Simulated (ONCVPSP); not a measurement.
**An ONCV potential for iodine, from input to tests**

Do these settings give a usable potential? It is generated, then checked for transferability, scattering, ghosts and hardness.

The numbers are computed with ONCVPSP 4.0.1.1 (patched build) (PBE, scalar-relativistic, spin-unpolarised reference atom).

**1. Settings**

The settings as typed:

```json
{
 "element": "iodine (I, Z = 53)",
 "type": "optimised norm-conserving Vanderbilt (ONCV)",
 "frozen core": "[Kr]",
 "valence charge": "17",
 "reference configuration": "4d10 5s2 5p5",
 "partial waves": "5s: rc 1.45 bohr, ncon 4, nbas 9, qcut 4 1/bohr, 2 projectors, debl 1.6 Ha; 5p: rc 1.70 bohr, ncon 3, nbas 6, qcut 5.7 1/bohr, 3 projectors, debl 2.4 Ha; 4d: rc 1.25 bohr, ncon 3, nbas 8, qcut 13.6 1/bohr, 2 projectors, debl 1.9 Ha",
 "local potential": "polynomial inside 1.10 bohr (lpopt 5, dvloc0 0 Ha)",
 "core correction": "Teter function, fcfact 4.25, rcfact 1.5"
}
```

**2. The generation run**

The input, I.dat:

```
# ATOM AND REFERENCE CONFIGURATION
# atsym  z   nc   nv     iexc    psfile
  I 53.00    8    3        4      upf
#
#   n    l    f
    1    0    2.00
    2    0    2.00
    2    1    6.00
    3    0    2.00
    3    1    6.00
    3    2   10.00
    4    0    2.00
    4    1    6.00
    4    2   10.00
    5    0    2.00
    5    1    5.00
#
# PSEUDOPOTENTIAL AND OPTIMIZATION
# lmax
    2
#
#   l,   rc,      ep,       ncon, nbas, qcut
    0    1.45    0.00    4    9    4.00
    1    1.70    0.00    3    6    5.70
    2    1.25    0.00    3    8   13.60
#
# LOCAL POTENTIAL
# lloc, lpopt,  rc(5),   dvloc0
    4    5    1.10    0.00
#
# VANDERBILT-KLEINMAN-BYLANDER PROJECTORs
# l, nproj, debl
    0    2    1.60
    1    3    2.40
    2    2    1.90
#
# MODEL CORE CHARGE
# icmod, fcfact, rcfact
    3    4.25    1.50
#
# LOG DERIVATIVE ANALYSIS
# epsh1, epsh2, depsh
   -3.00    5.00    0.02
#
# OUTPUT GRID
# rlmax, drl
    6.00    0.01
#
# TEST CONFIGURATIONS
# ncnf
    4
# nvcnf
#   n    l    f
    3
    4    2   10.00
    5    0    2.00
    5    1    4.00
#
    3
    4    2   10.00
    5    0    2.00
    5    1    3.00
#
    3
    4    2   10.00
    5    0    2.00
    5    1    2.00
#
    3
    4    2   10.00
    5    0    1.00
    5    1    5.00
#
```

Command:

```
$ oncvpsp.x < I.dat > I.out
```

What the program wrote to I.out (without the consistency checks and plot data):

```text
ONCVPSP  (Optimized Norm-Conservinng Vanderbilt PSeudopotential)
scalar-relativistic version 4.0.1.1, modified

#   n    l    f        energy (Ha)
    1    0    2.00    -1.2121791E+03
    2    0    2.00    -1.8728461E+02
    2    1    6.00    -1.6808982E+02
    3    0    2.00    -3.7799889E+01
    3    1    6.00    -3.1580509E+01
    3    2   10.00    -2.2268858E+01
    4    0    2.00    -6.6367360E+00
    4    1    6.00    -4.6880850E+00
    4    2   10.00    -1.8477097E+00
    5    0    2.00    -6.3971309E-01
    5    1    5.00    -2.6040395E-01

Reference configufation results
  iterations    24
  all-electron total energy (Ha)   -7.11639687D+03

Begin loop to  construct optimized pseudo wave functions
and semi-local pseudopoentials for all angular momenta

   Wellstate for l =  0  n =  6
     eigenvalue =   0.9603
     asymptotic potential =   1.4603
     half-point radius =  3.1232

Calculating optimized projector #   1

 for l=   0

    Fraction of norm inside rc  0.211250
    Optimizing pswf for qcut=   4.00 a_B^-1,  ecut=   8.01 Ha
    Residual kinetic energy error=  3.57D-03 Ha

    Energy error per electron        Cutoff
         Ha          eV             Ha
         0.01000     0.27211        6.03
         0.00100     0.02721       67.13
         0.00010     0.00272      113.68
         0.00001     0.00027      154.69

Calculating optimized projector #   2

 for l=   0

    Fraction of norm inside rc  0.118151
    Optimizing pswf for qcut=   4.00 a_B^-1,  ecut=   8.01 Ha
    Residual kinetic energy error=  7.45D-03 Ha

    Energy error per electron        Cutoff
         Ha          eV             Ha
         0.01000     0.27211        7.66
         0.00100     0.02721       10.04
         0.00010     0.00272       96.28
         0.00001     0.00027      151.08

   Wellstate for l =  1  n =  7
     eigenvalue =   2.1396
     asymptotic potential =   2.6396
     half-point radius =  4.0391

   Wellstate for l =  1  n =  7
     eigenvalue =   4.5396
     asymptotic potential =   5.0396
     half-point radius =  2.8911

Calculating optimized projector #   1

 for l=   1

    Fraction of norm inside rc  0.194318
    Optimizing pswf for qcut=   5.71 a_B^-1,  ecut=  16.29 Ha
    Residual kinetic energy error=  5.41D-05 Ha

    Energy error per electron        Cutoff
         Ha          eV             Ha
         0.01000     0.27211        4.89
         0.00100     0.02721        8.34
         0.00010     0.00272       11.56
         0.00001     0.00027       48.79

Calculating optimized projector #   2

 for l=   1

    Fraction of norm inside rc  0.103300
    Optimizing pswf for qcut=   5.71 a_B^-1,  ecut=  16.29 Ha
    Residual kinetic energy error=  3.72D-03 Ha

    Energy error per electron        Cutoff
         Ha          eV             Ha
         0.01000     0.27211        7.92
         0.00100     0.02721       45.52
         0.00010     0.00272       73.99

Calculating optimized projector #   3

 for l=   1

    Fraction of norm inside rc  0.111005
    Optimizing pswf for qcut=   5.71 a_B^-1,  ecut=  16.29 Ha
    Residual kinetic energy error=  6.59D-03 Ha

    Energy error per electron        Cutoff
         Ha          eV             Ha
         0.01000     0.27211       12.64
         0.00100     0.02721       72.83

   Wellstate for l =  2  n =  5
     eigenvalue =   0.0523
     asymptotic potential =   0.5523
     half-point radius = 24.6132

Calculating optimized projector #   1

 for l=   2

    Fraction of norm inside rc  0.833474
    Optimizing pswf for qcut=  13.61 a_B^-1,  ecut=  92.58 Ha
    Residual kinetic energy error=  4.70D-09 Ha

    Energy error per electron        Cutoff
         Ha          eV             Ha
         0.01000     0.27211       44.82
         0.00100     0.02721       55.99
         0.00010     0.00272       65.65
         0.00001     0.00027       73.71

Calculating optimized projector #   2

 for l=   2

    Fraction of norm inside rc  0.003654
    Optimizing pswf for qcut=  13.61 a_B^-1,  ecut=  92.58 Ha
    Residual kinetic energy error=  9.92D-11 Ha

    Energy error per electron        Cutoff
         Ha          eV             Ha
         0.01000     0.27211       17.96
         0.00100     0.02721       32.57
         0.00010     0.00272       45.66
         0.00001     0.00027       57.20

Construct Vanderbilt / Kleinmman-Bylander projectors

B matrix Hermiticity error, ll=   0
   1   2    1.4911E-04

  Orthonormal projector coefficients  1.5139E+01  6.9434E+00

B matrix Hermiticity error, ll=   1
   1   2   -1.5564E-04
   1   3   -3.8259E-04
   2   3   -1.8270E-04

  Orthonormal projector coefficients -2.5802E+01  9.8833E+00  1.4241E+00

B matrix Hermiticity error, ll=   2
   1   2    7.7107E-05

  Orthonormal projector coefficients -1.6323E+00 -3.2566E-01

Model core correction analysis
  based on d2Exc/dn_idn_j

d2excae - all-electron derivatives

   -2.607376D-02   -6.343777D-03   -3.166504D-03
   -6.343568D-03   -2.411258D-02   -1.946481D-02
   -3.166443D-03   -1.946472D-02   -2.014097D-02

d2excps - pseudofunction derivatives with no core correction

   -4.161627D-02   -7.663556D-03   -3.591236D-03
   -7.663333D-03   -2.486188D-02   -1.992901D-02
   -3.591215D-03   -1.992905D-02   -2.033079D-02

rms 2nd derivative error    5.232831E-03

rmatch, rhocmatch    0.7810   22.1516

Teter function model core charge with specified parameters

d2excps - pseudofunction derivatives with core correction

   -2.653378D-02   -6.826956D-03   -3.316085D-03
   -6.826783D-03   -2.434750D-02   -1.971101D-02
   -3.316055D-03   -1.971087D-02   -2.023996D-02

rms 2nd derivative error    3.178980E-04

Pseudoatom total energy -110.785310

Diagnostic tests using Vanderbilt-Kleinman-Bylander pseudopotentials
  1 or more projectors used as specified by nproj input data

   l    rcore       rmatch      e in        delta e   norm test  slope test

   0   1.4549954   1.4991723  -0.6397131   0.0000022   1.0000703   1.0000509
run_diag: lschvkbbe ERROR   2   1   0  60  9.60286915E-01  8.14258223E-01
   0   1.4549954   1.4991723   0.9602869  -0.1460287   0.0741581   0.0892152

   1   1.7100433   1.7619639  -0.2604040  -0.0000278   0.9999505   1.0002209
   1   1.7100433   1.7619639   2.1395960   0.0004041   1.0003097   1.0003097
   1   1.7100433   1.7619639   4.5395960  -0.0004158   1.0006518   1.0006518

   2   1.2528876   1.2909280  -1.8477097  -0.0001619   1.0002524   1.0002245
   2   1.2528876   1.2909280   0.0522903  -0.0002545   1.0004909   1.0004909

 Testing for bound ghosts
   n   l    E NL Schr. Eq   E Basis Diag.   E Cutoff

       0                       -5.226854    163.35  WARNING - GHOST(-)
   1   0       -0.639711       -0.628262    163.35

       1                       -4.896339     75.17  WARNING - GHOST(-)
   2   1       -0.260432       -0.244490     75.17

   3   2       -1.847872       -1.847755    220.09

 Testing for highly-localized positive-energy ghosts
       l    <radius>/rc     E Basis Diag.   E Cutoff

       0        0.849360       13.764472    163.35  WARNING - GHOST(+)

       1        0.390823        6.640027     75.17  WARNING - GHOST(+)

Test configuration 0

   n   l     f        eae           eps        diff
   1   0  2.0000-1212.17912322
   2   0  2.0000 -187.28460533
   2   1  6.0000 -168.08982013
   3   0  2.0000  -37.79988861
   3   1  6.0000  -31.58050856
   3   2 10.0000  -22.26885795
   4   0  2.0000   -6.63673599
   4   1  6.0000   -4.68808496
   4   2 10.0000   -1.84770970   -1.84787161   -1.62D-04
   5   0  2.0000   -0.63971309   -0.63971087    2.22D-06
   5   1  5.0000   -0.26040395   -0.26043179   -2.78D-05

    Total energies and differences
      AE_ref= -7.11639687D+03  AE_tst= -7.11639687D+03  dif=  0.00D+00
      PS_ref= -1.10785310D+02  PS_tst= -1.10785310D+02  dif=  1.42D-14
      PSP excitation error= -1.42D-14

Test configuration 1

   n   l     f        eae           eps        diff
   1   0  2.0000-1212.53510118
   2   0  2.0000 -187.63889398
   2   1  6.0000 -168.44431142
   3   0  2.0000  -38.15327342
   3   1  6.0000  -31.93391085
   3   2 10.0000  -22.62227744
   4   0  2.0000   -6.98832530
   4   1  6.0000   -5.03946913
   4   2 10.0000   -2.19812760   -2.19627786    1.85D-03
   5   0  2.0000   -0.96468162   -0.96463490    4.67D-05
   5   1  4.0000   -0.56407253   -0.56412609   -5.36D-05

    Total energies and differences
      AE_ref= -7.11639687D+03  AE_tst= -7.11598780D+03  dif=  4.09D-01
      PS_ref= -1.10785310D+02  PS_tst= -1.10376086D+02  dif=  4.09D-01
      PSP excitation error= -1.56D-04

Test configuration 2

   n   l     f        eae           eps        diff
   1   0  2.0000-1212.94163381
   2   0  2.0000 -188.04228087
   2   1  6.0000 -168.84806038
   3   0  2.0000  -38.55495309
   3   1  6.0000  -32.33562081
   3   2 10.0000  -23.02402976
   4   0  2.0000   -7.38650069
   4   1  6.0000   -5.43720523
   4   2 10.0000   -2.59398567   -2.58892700    5.06D-03
   5   0  2.0000   -1.32312434   -1.32296158    1.63D-04
   5   1  3.0000   -0.89966770   -0.89968680   -1.91D-05

    Total energies and differences
      AE_ref= -7.11639687D+03  AE_tst= -7.11525846D+03  dif=  1.14D+00
      PS_ref= -1.10785310D+02  PS_tst= -1.09646494D+02  dif=  1.14D+00
      PSP excitation error= -4.02D-04

Test configuration 3

   n   l     f        eae           eps        diff
   1   0  2.0000-1213.39139915
   2   0  2.0000 -188.48727061
   2   1  6.0000 -169.29358926
   3   0  2.0000  -38.99731861
   3   1  6.0000  -32.77803069
   3   2 10.0000  -23.46651357
   4   0  2.0000   -7.82340321
   4   1  6.0000   -5.87338758
   4   2 10.0000   -3.02725608   -3.01774429    9.51D-03
   5   0  2.0000   -1.70752607   -1.70709466    4.31D-04
   5   1  2.0000   -1.26029889   -1.26011787    1.81D-04

    Total energies and differences
      AE_ref= -7.11639687D+03  AE_tst= -7.11418064D+03  dif=  2.22D+00
      PS_ref= -1.10785310D+02  PS_tst= -1.08568443D+02  dif=  2.22D+00
      PSP excitation error= -6.39D-04

Test configuration 4

   n   l     f        eae           eps        diff
   1   0  2.0000-1212.58739042
   2   0  2.0000 -187.69053585
   2   1  6.0000 -168.49571052
   3   0  2.0000  -38.20567518
   3   1  6.0000  -31.98627095
   3   2 10.0000  -22.67461437
   4   0  2.0000   -7.03974254
   4   1  6.0000   -5.09041391
   4   2 10.0000   -2.24700566   -2.24672423    2.81D-04
   5   0  1.0000   -0.99220451   -0.99236155   -1.57D-04
   5   1  5.0000   -0.58580080   -0.58578303    1.78D-05

    Total energies and differences
      AE_ref= -7.11639687D+03  AE_tst= -7.11558430D+03  dif=  8.13D-01
      PS_ref= -1.10785310D+02  PS_tst= -1.09972519D+02  dif=  8.13D-01
      PSP excitation error= -2.15D-04
```

It took 6.5 s on 1 thread of Neoverse-N1, shared host.

All-electron and pseudo partial waves u(r) = r·R(r), from the program's wave files:

```tsv
r (bohr)	4d AE	4d PS	5p AE	5p PS
0.085	-0.2998	0.0084	-0.1086	0.0014
0.170	-0.6151	0.0625	0.1528	0.0058
0.255	-0.4745	0.1880	0.2005	0.0134
0.340	-0.0710	0.3802	0.0498	0.0244
0.425	0.3685	0.6084	-0.1399	0.0395
0.510	0.7266	0.8291	-0.2762	0.0591
0.595	0.9686	1.0041	-0.3328	0.0840
0.680	1.1006	1.1120	-0.3172	0.1145
0.765	1.1447	1.1503	-0.2491	0.1509
0.850	1.1273	1.1313	-0.1494	0.1928
0.935	1.0700	1.0725	-0.0346	0.2397
1.020	0.9898	0.9909	0.0833	0.2904
1.105	0.8989	0.8990	0.1962	0.3435
1.190	0.8051	0.8049	0.2997	0.3974
1.275	0.7137	0.7135	0.3912	0.4508
1.360	0.6277	0.6275	0.4699	0.5022
1.445	0.5486	0.5485	0.5359	0.5504
1.530	0.4773	0.4772	0.5896	0.5944
1.615	0.4137	0.4136	0.6322	0.6329
1.700	0.3574	0.3573	0.6645	0.6646
1.785	0.3080	0.3079	0.6878	0.6878
1.870	0.2648	0.2648	0.7029	0.7030
1.955	0.2273	0.2273	0.7111	0.7111
2.040	0.1948	0.1947	0.7132	0.7132
2.125	0.1667	0.1667	0.7102	0.7102
2.210	0.1425	0.1424	0.7029	0.7029
```

Densities times 4π (e/bohr³); a dash where the program caps the true core:

```tsv
r (bohr)	pseudo valence	true core	model core
0.085	0.1098	–	92.59
0.255	5.458	–	80.99
0.425	20.58	–	61.77
0.595	28.69	45.37	40.75
0.765	23.02	23.77	22.96
0.935	13.84	10.21	10.81
1.105	7.544	3.756	4.106
1.275	4.274	1.274	1.178
1.445	2.728	0.4146	0.2209
1.615	1.941	0.1326	0.01715
1.785	1.465	0.04199	0.0001894
1.955	1.122	0.01328	0.001989
2.125	0.8583	0.004196	0.0007929
```

**3. The configuration tests of the same run**

Energies count from the reference configuration 4d10 5s2 5p5; the error is all-electron less pseudo.

```tsv
valence configuration	charge	ΔE all-electron (eV)	error AE − PS (meV)
4d10 5s2 5p4	+1	11.131	-4.2
4d10 5s2 5p3	+2	30.978	-11
4d10 5s2 5p2	+3	60.307	-17
4d10 5s1 5p5	+1	22.111	-5.9
```

**4. Scattering by logarithmic derivatives**

Taken from the files of the generation run. The phase is arctan(r·R′/R) of the radial function R, unwrapped, with energies in Ha. A pole is an energy at which the radial function vanishes at the test radius. The pseudo phase is shifted by a multiple of π to meet the all-electron one at the reference energy. Levels narrower than the energy grid can be missing from the poles. The last column is the largest difference on the grid between −0.5 and +0.5 Ha.

| channel | radius (bohr) | reference (Ha) | poles AE | poles PS | window around the reference with phases within 0.05 rad (Ha) | largest difference near zero (rad) |
| --- | --- | --- | --- | --- | --- | --- |
| s | 1.47 | -0.64 | none | none | the whole range | 0.000 |
| p | 1.73 | -0.26 | 3.60 | 3.60 | the whole range | 0.000 |
| d | 1.27 | -1.85 | -0.46 | -0.46 | the whole range | 0.000 |

Phases (rad) along the scan:

```tsv
E (Ha)	p AE	p PS	d AE	d PS
-2.98	1.237	1.233	-0.115	-0.115
-2.54	1.182	1.179	-0.719	-0.719
-2.10	1.106	1.104	-1.099	-1.100
-1.66	0.992	0.990	-1.309	-1.309
-1.22	0.800	0.799	-1.436	-1.436
-0.78	0.447	0.447	-1.522	-1.522
-0.34	-0.140	-0.141	-1.588	-1.588
0.10	-0.711	-0.711	-1.641	-1.641
0.54	-1.045	-1.045	-1.689	-1.689
0.98	-1.227	-1.227	-1.735	-1.735
1.42	-1.337	-1.337	-1.782	-1.782
1.86	-1.411	-1.411	-1.833	-1.833
2.30	-1.465	-1.465	-1.892	-1.892
2.74	-1.506	-1.506	-1.965	-1.965
3.18	-1.541	-1.541	-2.061	-2.061
3.62	-1.572	-1.572	-2.194	-2.194
4.06	-1.600	-1.601	-2.390	-2.391
4.50	-1.629	-1.629	-2.688	-2.689
4.94	-1.658	-1.658	-3.097	-3.099
```

**5. Convergence and ghost test**

Read off the output, the cutoffs (Ha) at which the residual kinetic energy of the hardest occupied pseudo-wave falls to 1 and 0.1 mHa per electron: 67 Ha and 114 Ha.

The program's own ghost test: GHOST(-) flagged for s at -142.2 eV, p at -133.2 eV; GHOST(+) flagged for s at 374.6 eV, p at 180.7 eV.

Cutoff (Ha) at which the first wave of each channel reaches a given error (Ha per electron):

```tsv
error	s	p	d
1.0e-02	6.0	4.9	44.8
3.2e-03	11.2	6.8	50.6
1.0e-03	67.1	8.3	56.0
3.2e-04	104.2	9.5	61.0
1.0e-04	113.7	11.6	65.7
3.2e-05	125.9	34.3	69.8
1.0e-05	154.7	48.8	73.7
```

**6. Results**

| quantity | value |
| --- | --- |
| cutoffs for 1 and 0.1 mHa per electron, occupied waves | 67 Ha and 114 Ha |
| bound ghosts | s at -142.23 eV, p at -133.24 eV |
| GHOST(+) flags | s at 375 eV, p at 181 eV |
| largest test error (AE − PS) | -17 meV, for 4d10 5s2 5p2 |
| largest phase difference near zero energy, channels read | 0.000 rad |
| rms error of d²Exc/dn², without and with the model core | 5.23 and 0.32 mHa |

A bound ghost (s, p) makes it unfit for use: electrons can fall into a state that the atom doesn't have. Close by lies the frozen 4p level (-127.6 eV). By total energies transferability is good: the largest error is 17 meV on 60.3 eV, for 4d10 5s2 5p2. Atomic tests can pass in spite of a ghost, since they solve only for the levels asked. By its cutoff, 67 Ha for the looser tolerance, it is very hard. At the looser tolerance the 5s wave is the slowest; 4d needs 56 Ha. Near zero energy the phases of the channels with partial waves agree within 0.001 rad. The program also flags highly localised states, GHOST(+) (s, p). These are tests on the free atom; a crystal test is still owed.
